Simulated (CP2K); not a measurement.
**CH5BFN (SMILES CB(N)F): AM1**

What is the vertical ionisation energy of CH5BFN at AM1? 

The results are computed with CP2K 2026.2.

4 further runs of the same task are left out: 3 that didn't finish, 1 set aside as unsound or not needed. Runs told in other sessions of the task aren't counted.

## (1) The molecule

The species is CH5BFN (9 atoms), meant as a singlet with charge 0. As SMILES, `CB(N)F`. Geometry: relaxed at PBE0-D4/def2-TZVP.

Bond lengths: C1–B2 1.566 Å, B2–N3 1.396 Å, B2–F4 1.347 Å, C1–H5 1.094 Å, C1–H6 1.091 Å, C1–H7 1.094 Å, N3–H8 1.006 Å, N3–H9 1.003 Å. Some angles: C1–B2–N3 124.5°, C1–B2–F4 118.6°, N3–B2–F4 116.9°, B2–C1–H5 110.2°, B2–C1–H6 113.8°, B2–C1–H7 110.2°, B2–N3–H8 122.4°, B2–N3–H9 123.0°, H5–C1–H6 108.1°, H5–C1–H7 106.2°.

## (2) A single-point energy at AM1

Contents of qs.inp:

```
&GLOBAL
  PROJECT_NAME qs
  RUN_TYPE ENERGY
  PRINT_LEVEL MEDIUM
&END
&FORCE_EVAL
  METHOD QS
  &DFT
    &QS
      METHOD AM1
      EPS_DEFAULT 1.0E-10
      &SE
        &COULOMB
          CUTOFF [angstrom] 50
          RC_RANGE [angstrom] 0
        &END
        &EXCHANGE
          CUTOFF [angstrom] 50
          RC_RANGE [angstrom] 0
        &END
      &END
    &END
    &POISSON
      PERIODIC NONE
      POISSON_SOLVER ANALYTIC
    &END
    &SCF
      SCF_GUESS ATOMIC
      EPS_SCF 1.0E-06
      MAX_SCF 100
      ADDED_MOS 4
      &DIAGONALIZATION
        ALGORITHM STANDARD
      &END
      &MIXING
        METHOD DIRECT_P_MIXING
        ALPHA 0.4
      &END
    &END
    &PRINT
      &MOMENTS
        PERIODIC F
        REFERENCE COM
        MAX_MOMENT 1
      &END
      &MO ON
        ENERGIES T
        OCCUPATION_NUMBERS T
        NDIGITS 6
        &EACH
          QS_SCF 0
        &END
        ADD_LAST NUMERIC
      &END
      &HIRSHFELD OFF
      &END
    &END
  &END
  &SUBSYS
    &CELL
      ABC 12.3 13.5 13.1
      PERIODIC NONE
    &END
    &COORD
      C      6.007450     7.839150     5.765550
      B      6.534050     6.392150     6.053150
      N      6.982050     5.946350     7.298350
      F      6.564350     5.503550     5.040750
      H      6.612450     8.312850     4.986450
      H      6.011850     8.490750     6.641150
      H      4.985450     7.798750     5.376550
      H      7.314550     5.009250     7.448250
      H      6.998950     6.530950     8.113550
    &END
  &END
&END
```

The run is started by

```console
OMP_NUM_THREADS=1 cp2k.psmp -i qs.inp > qs.out 2>&1
```

Standard output:

```text
CP2K| version string:                                       CP2K version 2026.2
[...]
 GLOBAL| Method name                                                        CP2K
[...]
 GLOBAL| Run type                                                         ENERGY
[...]
                             - Atoms:                                          9
[...]
                             - Spherical basis functions:                     21
[...]
 Number of electrons:                                                         24
[...]
     1 P_Mix/Diag. 0.40E+00    0.0     0.79084203       -28.9892340403 -2.90E+01
[...]
    16 DIIS/Diag.  0.14E-06    0.0     0.00000030       -35.3542269121 -1.04E-11
  *** SCF run converged in    16 steps ***
  Core-core repulsion energy [eV]:                           1475.26480193451539
  Core Hamiltonian energy [eV]:                             -1565.25726869869573
  Two-electron integral energy [eV]:                        -1744.08994538650359
  Electronic energy [eV]:                                   -2437.30224139194752
  Total energy [eV]:                                         -962.03743945743224
  Atomic reference energy [eV]:                               956.52459282075336
  Heat of formation [kcal/mol]:                              -127.12927362748589
[...]
 SE_DIPOLE| Moment [Debye]         -0.24399332      -0.65136249      -1.81532944
 SE_DIPOLE| Derivative [a.u.]       0.00000000       0.00000000       0.00000000
 ENERGY| Total FORCE_EVAL ( QS ) energy [hartree]            -35.354226912117866
[...]
```

Wall time 1 s (1 thread of Intel Xeon Platinum 8259CL at 2.50GHz (Skylake/Cascade Lake), shared host); peak memory 0.19 GiB.

## (3) The doublet cation at the same level

Contents of calc.inp:

```
&GLOBAL
 PROJECT_NAME calc
 RUN_TYPE ENERGY
 PRINT_LEVEL MEDIUM
&END GLOBAL

&FORCE_EVAL
 METHOD Quickstep
 &DFT
  CHARGE 1
  MULTIPLICITY 2
  UKS T
  &QS
   METHOD AM1
   EPS_DEFAULT 1.0E-10
   &SE
    &COULOMB
     CUTOFF [angstrom] 50
     RC_RANGE [angstrom] 0
    &END COULOMB
    &EXCHANGE
     CUTOFF [angstrom] 50
     RC_RANGE [angstrom] 0
    &END EXCHANGE
   &END SE
  &END QS
  # no periodic images
  &POISSON
   PERIODIC NONE
   POISSON_SOLVER ANALYTIC
  &END POISSON
  &SCF
   SCF_GUESS ATOMIC
   EPS_SCF 1.0E-06
   MAX_SCF 100
   ADDED_MOS 4
   &DIAGONALIZATION
    ALGORITHM STANDARD
   &END DIAGONALIZATION
   &MIXING
    METHOD DIRECT_P_MIXING
    ALPHA 0.4
   &END MIXING
  &END SCF
  # extra output
  &PRINT
   &MOMENTS
    PERIODIC F
    REFERENCE COM
    MAX_MOMENT 1
   &END MOMENTS
   &MO ON
    ENERGIES T
    OCCUPATION_NUMBERS T
    NDIGITS 6
    &EACH
     QS_SCF 0
    &END EACH
    ADD_LAST NUMERIC
   &END MO
   &HIRSHFELD OFF
   &END HIRSHFELD
  &END PRINT
 &END DFT
 # atoms, cell and kinds
 &SUBSYS
  # vacuum box
  &CELL
   ABC 12.3 13.5 13.1
   PERIODIC NONE
  &END CELL
  &COORD
   C      6.007450     7.839150     5.765550
   B      6.534050     6.392150     6.053150
   N      6.982050     5.946350     7.298350
   F      6.564350     5.503550     5.040750
   H      6.612450     8.312850     4.986450
   H      6.011850     8.490750     6.641150
   H      4.985450     7.798750     5.376550
   H      7.314550     5.009250     7.448250
   H      6.998950     6.530950     8.113550
  &END COORD
 &END SUBSYS
&END FORCE_EVAL
```

The run is started by

```console
OMP_NUM_THREADS=1 cp2k.psmp -i calc.inp -o calc.out
```

Standard output:

```text
CP2K| version string:                                       CP2K version 2026.2
[...]
 GLOBAL| Method name                                                        CP2K
[...]
 GLOBAL| Run type                                                         ENERGY
[...]
                             - Atoms:                                          9
[...]
                             - Spherical basis functions:                     21
[...]
 Number of electrons:                                                         12
[...]
     1 P_Mix/Diag. 0.40E+00    0.0     0.38698537       -28.4952119731 -2.85E+01
[...]
    18 DIIS/Diag.  0.25E-06    0.0     0.00000086       -34.9872717328 -4.17E-11
  *** SCF run converged in    18 steps ***
  Core-core repulsion energy [eV]:                           1475.26480193451539
  Core Hamiltonian energy [eV]:                             -1520.30410731698385
  Two-electron integral energy [eV]:                        -1814.02555166449179
  Electronic energy [eV]:                                   -2427.31688314922985
  Total energy [eV]:                                         -952.05208121471435
  Atomic reference energy [eV]:                               956.52459282075336
  Heat of formation [kcal/mol]:                               103.13857599143634
[...]
 SE_DIPOLE| Moment [Debye]         -1.45534025       0.19535417      -5.63763435
 SE_DIPOLE| Derivative [a.u.]       0.00000000       0.00000000       0.00000000
 ENERGY| Total FORCE_EVAL ( QS ) energy [hartree]            -34.987271732794561
[...]
```

It took 1.1 s on 1 thread of Intel Xeon Platinum 8259CL at 2.50GHz (Skylake/Cascade Lake), shared host; peak memory 0.19 GiB.

## (4) Outcome

At AM1:

| quantity | value |
| --- | --- |
| singlet CH5BFN: total energy | -35.35423 Eh |
| singlet CH5BFN: dipole moment | 1.94 D |
| singlet CH5BFN: HOMO energy | -10.73 eV |
| singlet CH5BFN: LUMO energy | 2.56 eV |
| singlet CH5BFN: HOMO–LUMO gap | 13.29 eV |
| singlet CH5BFN: heat of formation | -127.1 kcal/mol |
| doublet cation: total energy | -34.98727 Eh |
| doublet cation: HOMO energy (highest over α and β) | -18.11 eV |
| doublet cation: LUMO energy (lowest over α and β) | -9.30 eV |
| doublet cation: heat of formation | 103.1 kcal/mol |
| vertical ionisation energy (to the doublet cation) | 9.985 eV |

**Reading.** The vertical ionisation energy comes to 9.99 eV (230 kcal/mol).
